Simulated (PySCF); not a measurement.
# TlF⁻: changing the method

What do other methods print for TlF⁻?

Computed with PySCF 2.14.0. Level: method and basis as typed in the scripts.

5 further runs of the same task are left out: 2 for a known fault of the program, 3 that didn't finish.

### Step 1. Where the work starts

TlF⁻: 2 atoms, charge -1, spin multiplicity 2.

Bond lengths: Tl1–F2 1.931 Å.

### Step 2. Base script

input.py

```python
from pyscf import gto, scf

mol = gto.M(
    atom='Tl 0 0 0; F 0 0 1.931',
    basis='crenbl',
    ecp={'Tl': 'crenbl', 'F': 'crenbl'},
    charge=-1,
    spin=1,
    verbose=4,
)
mf = scf.ROHF(mol)
mf.kernel()
mf.mulliken_pop()
mf.dip_moment()
print('orbital energies (hartree):', mf.mo_energy[..., max(0, mol.nelec[1]-3):mol.nelec[0]+3].round(4))
```

Launch:

```sh
$ OMP_NUM_THREADS=1 python input.py
```

Output:

```text
PySCF version 2.14.0

[INPUT] verbose = 4
[INPUT] num. atoms = 2
[INPUT] num. electrons = 21
[INPUT] charge = -1
[INPUT] spin (= nelec alpha-beta = 2S) = 1
[INPUT] symmetry False subgroup None
[INPUT] Mole.unit = angstrom
[INPUT] Symbol           X                Y                Z      unit          X                Y                Z       unit  Magmom
[INPUT]  1 Tl     0.000000000000   0.000000000000   0.000000000000 AA    0.000000000000   0.000000000000   0.000000000000 Bohr   0.0
[INPUT]  2 F      0.000000000000   0.000000000000   1.931000000000 AA    0.000000000000   0.000000000000   3.649061146535 Bohr   0.0

nuclear repulsion = 24.9379213846297
number of shells = 18
number of NR pGTOs = 48
number of NR cGTOs = 48
basis = crenbl
ecp = {'Tl': 'crenbl', 'F': 'crenbl'}

******** <class 'pyscf.scf.rohf.ROHF'> ********
method = ROHF
initial guess = minao
damping factor = 0
level_shift factor = 0
DIIS = <class 'pyscf.scf.diis.CDIIS'>
diis_start_cycle = 1
diis_space = 8
diis_damp = 0
SCF conv_tol = 1e-09
SCF conv_tol_grad = None
SCF max_cycles = 50
direct_scf = True
direct_scf_tol = 1e-13
num. doubly occ = 10  num. singly occ = 1
Set gradient conv threshold to 3.16228e-05
init E= -64.8683084793372

WARN: HOMO -0.290077214367304 >= LUMO -0.290077214367302

cycle= 1 E= -73.6748731202332  delta_E= -8.81  |g|=  1.2  |ddm|= 1.74
  HOMO = 0.213260415583431  LUMO = 0.248472286764497  gap/eV = 0.95816
cycle= 2 E= -73.9019477813532  delta_E= -0.227  |g|= 0.689  |ddm|= 2.19
  HOMO = 0.153682027402657  LUMO = 0.219740385370335  gap/eV = 1.79754
cycle= 3 E= -73.978472744705  delta_E= -0.0765  |g|= 0.075  |ddm|= 0.399
  HOMO = 0.138809504884331  LUMO = 0.213224833161878  gap/eV = 2.02494
cycle= 4 E= -73.979462166517  delta_E= -0.000989  |g|= 0.0286  |ddm|= 0.0505
  HOMO = 0.136493832428567  LUMO = 0.212452532900876  gap/eV = 2.06694
cycle= 5 E= -73.9796242693815  delta_E= -0.000162  |g|= 0.00374  |ddm|= 0.0314
  HOMO = 0.136555008449835  LUMO = 0.212377685883378  gap/eV = 2.06324
cycle= 6 E= -73.9796368464422  delta_E= -1.26e-05  |g|= 0.000903  |ddm|= 0.0144
  HOMO = 0.136527232960257  LUMO = 0.212348233952439  gap/eV = 2.06319
cycle= 7 E= -73.9796375276688  delta_E= -6.81e-07  |g|= 0.000314  |ddm|= 0.00231
  HOMO = 0.136524506073667  LUMO = 0.21235270039369  gap/eV = 2.06339
cycle= 8 E= -73.9796376386144  delta_E= -1.11e-07  |g|= 6.78e-05  |ddm|= 0.000852
  HOMO = 0.136536411231901  LUMO = 0.212359345065635  gap/eV = 2.06325
cycle= 9 E= -73.9796376422386  delta_E= -3.62e-09  |g|= 9.72e-06  |ddm|= 0.000128
  HOMO = 0.136534151445197  LUMO = 0.212357927807633  gap/eV = 2.06327
cycle= 10 E= -73.9796376423078  delta_E= -6.92e-11  |g|= 1.83e-06  |ddm|= 2.15e-05
  HOMO = 0.136534088872085  LUMO = 0.212357841421266  gap/eV = 2.06327
Extra cycle  E= -73.9796376423106  delta_E= -2.81e-12  |g|= 7.72e-07  |ddm|= 3.87e-06
converged SCF energy = -73.9796376423106
 ** Mulliken pop  **
pop of  0 Tl 6s          -0.48341
pop of  0 Tl 7s           1.08083
pop of  0 Tl 8s           1.34638
pop of  0 Tl 6px         -0.01042
pop of  0 Tl 6py         -0.00109
pop of  0 Tl 6pz         -0.01208
pop of  0 Tl 7px          0.26818
pop of  0 Tl 7py          0.03236
pop of  0 Tl 7pz          0.21215
pop of  0 Tl 8px          0.72599
pop of  0 Tl 8py          0.03938
pop of  0 Tl 8pz          0.03719
pop of  0 Tl 5dxy         0.94364
pop of  0 Tl 5dyz         0.95402
pop of  0 Tl 5dz^2        0.96225
pop of  0 Tl 5dxz         0.95610
pop of  0 Tl 5dx2-y2      0.94358
pop of  0 Tl 6dxy         0.85813
pop of  0 Tl 6dyz         0.85820
pop of  0 Tl 6dz^2        0.85471
pop of  0 Tl 6dxz         0.85625
pop of  0 Tl 6dx2-y2      0.85812
pop of  0 Tl 7dxy         0.19142
pop of  0 Tl 7dyz         0.19142
pop of  0 Tl 7dz^2        0.17970
pop of  0 Tl 7dxz         0.18834
pop of  0 Tl 7dx2-y2      0.19141
pop of  0 Tl 8dxy         0.00683
pop of  0 Tl 8dyz         0.02506
pop of  0 Tl 8dz^2        0.01020
pop of  0 Tl 8dxz         0.03817
pop of  0 Tl 8dx2-y2      0.00695
pop of  1 F 2s           -0.05729
pop of  1 F 3s            0.96602
pop of  1 F 4s            0.52723
pop of  1 F 5s            0.54329
pop of  1 F 2px           0.03541
pop of  1 F 2py           0.03443
pop of  1 F 2pz           0.03352
pop of  1 F 3px           0.36300
pop of  1 F 3py           0.35336
pop of  1 F 3pz           0.34186
pop of  1 F 4px           0.87057
pop of  1 F 4py           0.85234
pop of  1 F 4pz           0.84573
pop of  1 F 5px           0.67904
pop of  1 F 5py           0.68987
pop of  1 F 5pz           0.61165
 ** Mulliken atomic charges  **
charge of    0Tl =     -0.30997
charge of    1F =     -0.69003

WARN: System has nonzero charge -1; the dipole moment is origin-dependent.
Location of origin: [0. 0. 0.]

Dipole moment(X, Y, Z, Debye): -0.00000, -0.00000, -2.58455
orbital energies (hartree): [-0.3455 -0.341  -0.1574  0.1365  0.2124  0.2674  0.396 ]
```

Run time: 0.58 s. Hardware: 1 thread of Intel Xeon 6975P-C, shared host; peak memory 0.11 GiB.

It gives: E(SCF) = -73.979638 Eh, 10 cycles.

The bond length is a typed value, not an optimised one. The dipole of an ion depends on the origin.

### Step 3. MP2 (UHF)

Edit 1 changes step after the SCF: analyze → mp2; SCF type: ROHF → UHF.

input.py

```python
from pyscf import gto, scf, mp

mol = gto.M(
    atom='Tl 0 0 0; F 0 0 1.931',
    basis='crenbl',
    ecp={'Tl': 'crenbl', 'F': 'crenbl'},
    charge=-1,
    spin=1,
    verbose=4,
)
mf = scf.UHF(mol)
mf.kernel()
mp.MP2(mf).kernel()
mf.dip_moment()
print('orbital energies (hartree):', [e[max(0, n-3):n+3].round(4) for e, n in zip(mf.mo_energy, mol.nelec)])
```

Launch:

```sh
$ OMP_NUM_THREADS=1 python input.py
```

Output:

```text
[... 20 set-up lines left out, the same as in an earlier log ...]
******** <class 'pyscf.scf.uhf.UHF'> ********
method = UHF
[... 12 set-up lines left out, the same as in an earlier log ...]
number electrons alpha = 11  beta = 10
[... 1 set-up line left out, the same as in an earlier log ...]
init E= -64.8683084793372

[... the frontier-level lines of each cycle are left out ...]

cycle= 1 E= -73.6748731202331  delta_E= -8.81  |g|= 0.858  |ddm|= 1.74
cycle= 2 E= -73.9096049083369  delta_E= -0.235  |g|= 0.476  |ddm|= 2.11
cycle= 3 E= -73.9796038295974  delta_E= -0.07  |g|= 0.0563  |ddm|= 0.343
cycle= 4 E= -73.9814286471973  delta_E= -0.00182  |g|= 0.0229  |ddm|= 0.0875
cycle= 5 E= -73.9818878775266  delta_E= -0.000459  |g|= 0.00609  |ddm|= 0.0564
cycle= 6 E= -73.9819939435416  delta_E= -0.000106  |g|= 0.00163  |ddm|= 0.0429
cycle= 7 E= -73.9819998492945  delta_E= -5.91e-06  |g|= 0.000538  |ddm|= 0.0108
cycle= 8 E= -73.982000420589  delta_E= -5.71e-07  |g|= 0.000153  |ddm|= 0.0036
cycle= 9 E= -73.9820004611844  delta_E= -4.06e-08  |g|= 6.77e-05  |ddm|= 0.000588
cycle= 10 E= -73.9820004718292  delta_E= -1.06e-08  |g|= 2.43e-05  |ddm|= 0.000237
cycle= 11 E= -73.9820004735264  delta_E= -1.7e-09  |g|= 8.97e-06  |ddm|= 9.83e-05
cycle= 12 E= -73.9820004738292  delta_E= -3.03e-10  |g|= 2.49e-06  |ddm|= 5.36e-05
Extra cycle  E= -73.9820004738448  delta_E= -1.57e-11  |g|= 1.56e-06  |ddm|= 7.47e-06
converged SCF energy = -73.9820004738448  <S^2> = 0.76170274  2S+1 = 2.0116687

******** <class 'pyscf.mp.ump2.UMP2'> ********
nocc = (np.int64(11), np.int64(10)), nmo = (48, 48)
E(UMP2) = -74.3220370963141  E_corr = -0.340036622469265
E(SCS-UMP2) = -74.308436513109  E_corr = -0.326436039264129
E_corr(same-spin) = -0.0941629704219114
E_corr(oppo-spin) = -0.245873652047354

WARN: System has nonzero charge -1; the dipole moment is origin-dependent.
Location of origin: [0. 0. 0.]

Dipole moment(X, Y, Z, Debye): -0.00000,  0.00000, -2.60635
orbital energies (hartree): [array([-0.3413, -0.1724,  0.0181,  0.2068,  0.2617,  0.3806]), array([-0.3402, -0.337 , -0.1426,  0.2183,  0.2472,  0.2733])]
```

Wall time 0.65 s (1 thread of Intel Xeon 6975P-C, shared host).

Result: E(SCF) = -73.982000 Eh (-0.0643 eV from the base), 12 cycles, E(MP2) − E(SCF) = -0.34004 Eh, ⟨S²⟩ = 0.762.

### Step 4. SCF alone

Edit 2 changes step after the SCF: analyze → none.

input.py, as its differences from that of step 2:

```diff
@@ -12,3 +12,2 @@
 mf.kernel()
-mf.mulliken_pop()
 mf.dip_moment()
```

Launch:

```sh
$ OMP_NUM_THREADS=1 python input.py
```

Output:

```text
[... 36 set-up lines left out, the same as in an earlier log ...]
init E= -64.8683084793372

WARN: HOMO -0.290077214367304 >= LUMO -0.290077214367302

cycle= 1 E= -73.6748731202332  delta_E= -8.81  |g|=  1.2  |ddm|= 1.74
  HOMO = 0.213260415583431  LUMO = 0.248472286764497  gap/eV = 0.95816
cycle= 2 E= -73.9019477813532  delta_E= -0.227  |g|= 0.689  |ddm|= 2.19
  HOMO = 0.153682027402657  LUMO = 0.219740385370335  gap/eV = 1.79754
cycle= 3 E= -73.978472744705  delta_E= -0.0765  |g|= 0.075  |ddm|= 0.399
  HOMO = 0.138809504884331  LUMO = 0.213224833161878  gap/eV = 2.02494
cycle= 4 E= -73.979462166517  delta_E= -0.000989  |g|= 0.0286  |ddm|= 0.0505
  HOMO = 0.136493832428567  LUMO = 0.212452532900876  gap/eV = 2.06694
cycle= 5 E= -73.9796242693815  delta_E= -0.000162  |g|= 0.00374  |ddm|= 0.0314
  HOMO = 0.136555008449835  LUMO = 0.212377685883378  gap/eV = 2.06324
cycle= 6 E= -73.9796368464422  delta_E= -1.26e-05  |g|= 0.000903  |ddm|= 0.0144
  HOMO = 0.136527232960257  LUMO = 0.212348233952439  gap/eV = 2.06319
cycle= 7 E= -73.9796375276688  delta_E= -6.81e-07  |g|= 0.000314  |ddm|= 0.00231
  HOMO = 0.136524506073667  LUMO = 0.21235270039369  gap/eV = 2.06339
cycle= 8 E= -73.9796376386144  delta_E= -1.11e-07  |g|= 6.78e-05  |ddm|= 0.000852
  HOMO = 0.136536411231901  LUMO = 0.212359345065635  gap/eV = 2.06325
cycle= 9 E= -73.9796376422386  delta_E= -3.62e-09  |g|= 9.72e-06  |ddm|= 0.000128
  HOMO = 0.136534151445197  LUMO = 0.212357927807633  gap/eV = 2.06327
cycle= 10 E= -73.9796376423078  delta_E= -6.92e-11  |g|= 1.83e-06  |ddm|= 2.15e-05
  HOMO = 0.136534088872085  LUMO = 0.212357841421266  gap/eV = 2.06327
Extra cycle  E= -73.9796376423106  delta_E= -2.81e-12  |g|= 7.72e-07  |ddm|= 3.87e-06
converged SCF energy = -73.9796376423106

WARN: System has nonzero charge -1; the dipole moment is origin-dependent.
Location of origin: [0. 0. 0.]

Dipole moment(X, Y, Z, Debye): -0.00000, -0.00000, -2.58455
orbital energies (hartree): [-0.3455 -0.341  -0.1574  0.1365  0.2124  0.2674  0.396 ]
```

Run time: 0.55 s. Hardware: 1 thread of Intel Xeon 6975P-C, shared host.

Outcome: E(SCF) = -73.979638 Eh (no change), 10 cycles.

### Step 5. RHF

Edit 3 changes SCF type: ROHF → RHF.

input.py, as its differences from that of step 2:

```diff
@@ -10,3 +10,3 @@
 )
-mf = scf.ROHF(mol)
+mf = scf.RHF(mol)
 mf.kernel()
```

Launch:

```sh
$ OMP_NUM_THREADS=1 python input.py
```

Output:

```text
[... 36 set-up lines left out, the same as in an earlier log ...]
init E= -64.8683084793372

WARN: HOMO -0.290077214367304 >= LUMO -0.290077214367302

cycle= 1 E= -73.6748731202332  delta_E= -8.81  |g|=  1.2  |ddm|= 1.74
  HOMO = 0.213260415583431  LUMO = 0.248472286764497  gap/eV = 0.95816
cycle= 2 E= -73.9019477813532  delta_E= -0.227  |g|= 0.689  |ddm|= 2.19
  HOMO = 0.153682027402657  LUMO = 0.219740385370335  gap/eV = 1.79754
cycle= 3 E= -73.978472744705  delta_E= -0.0765  |g|= 0.075  |ddm|= 0.399
  HOMO = 0.138809504884331  LUMO = 0.213224833161878  gap/eV = 2.02494
cycle= 4 E= -73.979462166517  delta_E= -0.000989  |g|= 0.0286  |ddm|= 0.0505
  HOMO = 0.136493832428567  LUMO = 0.212452532900876  gap/eV = 2.06694
cycle= 5 E= -73.9796242693815  delta_E= -0.000162  |g|= 0.00374  |ddm|= 0.0314
  HOMO = 0.136555008449835  LUMO = 0.212377685883378  gap/eV = 2.06324
cycle= 6 E= -73.9796368464422  delta_E= -1.26e-05  |g|= 0.000903  |ddm|= 0.0144
  HOMO = 0.136527232960257  LUMO = 0.212348233952439  gap/eV = 2.06319
cycle= 7 E= -73.9796375276688  delta_E= -6.81e-07  |g|= 0.000314  |ddm|= 0.00231
  HOMO = 0.136524506073667  LUMO = 0.21235270039369  gap/eV = 2.06339
cycle= 8 E= -73.9796376386144  delta_E= -1.11e-07  |g|= 6.78e-05  |ddm|= 0.000852
  HOMO = 0.136536411231901  LUMO = 0.212359345065635  gap/eV = 2.06325
cycle= 9 E= -73.9796376422386  delta_E= -3.62e-09  |g|= 9.72e-06  |ddm|= 0.000128
  HOMO = 0.136534151445197  LUMO = 0.212357927807633  gap/eV = 2.06327
cycle= 10 E= -73.9796376423078  delta_E= -6.92e-11  |g|= 1.83e-06  |ddm|= 2.15e-05
  HOMO = 0.136534088872085  LUMO = 0.212357841421266  gap/eV = 2.06327
Extra cycle  E= -73.9796376423106  delta_E= -2.81e-12  |g|= 7.72e-07  |ddm|= 3.87e-06
converged SCF energy = -73.9796376423106
 ** Mulliken pop  **
pop of  0 Tl 6s          -0.48341
pop of  0 Tl 7s           1.08083
pop of  0 Tl 8s           1.34638
pop of  0 Tl 6px         -0.01042
pop of  0 Tl 6py         -0.00109
pop of  0 Tl 6pz         -0.01208
pop of  0 Tl 7px          0.26818
pop of  0 Tl 7py          0.03236
pop of  0 Tl 7pz          0.21215
pop of  0 Tl 8px          0.72599
pop of  0 Tl 8py          0.03938
pop of  0 Tl 8pz          0.03719
pop of  0 Tl 5dxy         0.94364
pop of  0 Tl 5dyz         0.95402
pop of  0 Tl 5dz^2        0.96225
pop of  0 Tl 5dxz         0.95610
pop of  0 Tl 5dx2-y2      0.94358
pop of  0 Tl 6dxy         0.85813
pop of  0 Tl 6dyz         0.85820
pop of  0 Tl 6dz^2        0.85471
pop of  0 Tl 6dxz         0.85625
pop of  0 Tl 6dx2-y2      0.85812
pop of  0 Tl 7dxy         0.19142
pop of  0 Tl 7dyz         0.19142
pop of  0 Tl 7dz^2        0.17970
pop of  0 Tl 7dxz         0.18834
pop of  0 Tl 7dx2-y2      0.19141
pop of  0 Tl 8dxy         0.00683
pop of  0 Tl 8dyz         0.02506
pop of  0 Tl 8dz^2        0.01020
pop of  0 Tl 8dxz         0.03817
pop of  0 Tl 8dx2-y2      0.00695
pop of  1 F 2s           -0.05729
pop of  1 F 3s            0.96602
pop of  1 F 4s            0.52723
pop of  1 F 5s            0.54329
pop of  1 F 2px           0.03541
pop of  1 F 2py           0.03443
pop of  1 F 2pz           0.03352
pop of  1 F 3px           0.36300
pop of  1 F 3py           0.35336
pop of  1 F 3pz           0.34186
pop of  1 F 4px           0.87057
pop of  1 F 4py           0.85234
pop of  1 F 4pz           0.84573
pop of  1 F 5px           0.67904
pop of  1 F 5py           0.68987
pop of  1 F 5pz           0.61165
 ** Mulliken atomic charges  **
charge of    0Tl =     -0.30997
charge of    1F =     -0.69003

WARN: System has nonzero charge -1; the dipole moment is origin-dependent.
Location of origin: [0. 0. 0.]

Dipole moment(X, Y, Z, Debye): -0.00000, -0.00000, -2.58455
orbital energies (hartree): [-0.3455 -0.341  -0.1574  0.1365  0.2124  0.2674  0.396 ]
```

Wall time 0.52 s (1 thread of Intel Xeon 6975P-C, shared host).

Result: E(SCF) = -73.979638 Eh (no change), 10 cycles.

For an open shell PySCF turns the restricted class into the restricted open-shell one, so both scripts run the same method.

### Step 6. All runs together

| run | E(SCF) (hartree) | from base (eV) | cycles | gap, α spin (eV) | after the SCF |
| --- | --- | --- | --- | --- | --- |
| base | -73.979638 | 0 | 10 | n/a | n/a |
| MP2 (UHF) | -73.982000 | -0.0643 | 12 | 5.13 | MP2 correlation -9.253 eV |
| SCF alone | -73.979638 | 0.0000 | 10 | n/a | n/a |
| RHF | -73.979638 | 0.0000 | 10 | n/a | n/a |

Wall time on 1 thread of Intel Xeon 6975P-C, shared host, start-up included: base 0.58 s; MP2 (UHF) 0.65 s; SCF alone 0.55 s; RHF 0.52 s.

**Reading.** No change of the SCF energy comes from RHF.
